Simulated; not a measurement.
# Pd3PtS8: the cost of one run

Computed with an electronic-structure code (DFT PBE, scalar-relativistic, plane waves, PAW, unless a step's input says otherwise).

1 further run of the same task is left out (it didn't finish). Runs told in other sessions of the task aren't counted.

## Step 1: The system as given

It takes space group P-3m1 (No. 164, trigonal). The conventional cell has a = 3.562 Å, b = 3.562 Å, c = 25.019 Å, α = 90.00°, β = 90.00°, γ = 120.00°. Pd (site symmetry 3m) has 6 S at 2.40 Å in its first shell of neighbours. Around Pd (site symmetry -3m) lie 6 S at 2.40 Å. Around Pt (site symmetry -3m) lie 6 S at 2.40 Å. S (site symmetry 3m) is surrounded by 3 Pt at 2.40 Å. S (site symmetry 3m) has 3 Pd at 2.40 Å in its first shell of neighbours.

As a file:

```
CELL_PARAMETERS angstrom
3.56197 0.00000 0.00000
-1.78099 3.08476 0.00000
0.00000 0.00000 25.01863
ATOMIC_POSITIONS crystal
Pd 0.00000 0.00000 0.25174
Pd 0.00000 0.00000 0.50000
Pd 0.00000 0.00000 0.74826
Pt 0.00000 0.00000 0.00000
S 0.33333 0.66667 0.04939
S 0.33333 0.66667 0.30111
S 0.33333 0.66667 0.54938
S 0.33333 0.66667 0.79764
S 0.66667 0.33333 0.20236
S 0.66667 0.33333 0.45062
S 0.66667 0.33333 0.69889
S 0.66667 0.33333 0.95061
```

The cell was relaxed beforehand at this level, from a generated guess; it needn't be the stable form of this composition. At a tolerance of 0.02 Å it has space group P-3m1 (No. 164); it has 22.91 Å³/atom, an uncorrected energy of -0.23 eV/atom over the elements.

## Step 2: Static run: bands, density of states and charges

Contents of input.yaml:

```yaml
crystal:
  lattice:
    - [3.5619732122, 0.0, 0.0]
    - [-1.7809866061, 3.0847592894, 0.0]
    - [0.0, 0.0, 25.0186289]
  atoms:
    - { symbol: Pd, position: [0.0, 0.0, 0.251741] }
    - { symbol: Pd, position: [0.0, 0.0, 0.5] }
    - { symbol: Pd, position: [0.0, 0.0, 0.748259] }
    - { symbol: Pt, position: [0.0, 0.0, 0.0] }
    - { symbol: S, position: [0.3333333333, 0.6666666667, 0.049387] }
    - { symbol: S, position: [0.3333333333, 0.6666666667, 0.301113] }
    - { symbol: S, position: [0.3333333333, 0.6666666667, 0.549378] }
    - { symbol: S, position: [0.3333333333, 0.6666666667, 0.797636] }
    - { symbol: S, position: [0.6666666667, 0.3333333333, 0.202364] }
    - { symbol: S, position: [0.6666666667, 0.3333333333, 0.450622] }
    - { symbol: S, position: [0.6666666667, 0.3333333333, 0.698887] }
    - { symbol: S, position: [0.6666666667, 0.3333333333, 0.950613] }
basis:
  ecutwfc: 420
kpoints:
  mp_grid: { grid: [12, 12, 2] }
  band_path:
    path:
      - [[0.0, 0.0, 0.0], [0.5, 0.0, 0.0], [0.33333333, 0.33333333, 0.0], [0.0, 0.0, 0.0], [0.0, 0.0, 0.5], [0.5, 0.0, 0.5], [0.33333333, 0.33333333, 0.5], [0.0, 0.0, 0.5]]
      - [[0.5, 0.0, 0.5], [0.5, 0.0, 0.0]]
      - [[0.33333333, 0.33333333, 0.5], [0.33333333, 0.33333333, 0.0]]
    npoints: 10
hamiltonian:
  xc: pbe
scf:
  occupations: { method: gaussian, width: 0.02 }
  n_extra_bands: 30
output:
  forces: true
  stress: true
  eigenvalues: true
  populations: true
  dos: { projected: true, de: 0.02, nscf_kmesh: { grid: [18, 18, 3] } }
  bader: false
  write_density: true
  write_potential: true
  elf: true
  volumetric_format: npy
```

On the command line:

```console
$ dft run input.yaml --threads 4 --pin off --max-ram 8192MiB --backend cpu --events-out ev --progress --plain --runs-dir out
```

Q: Estimate wall time and peak memory on 4 threads of Intel Xeon Platinum 8375C at 2.90GHz (Ice Lake), shared host.

About 47 s, with a peak of 1.9 GiB.
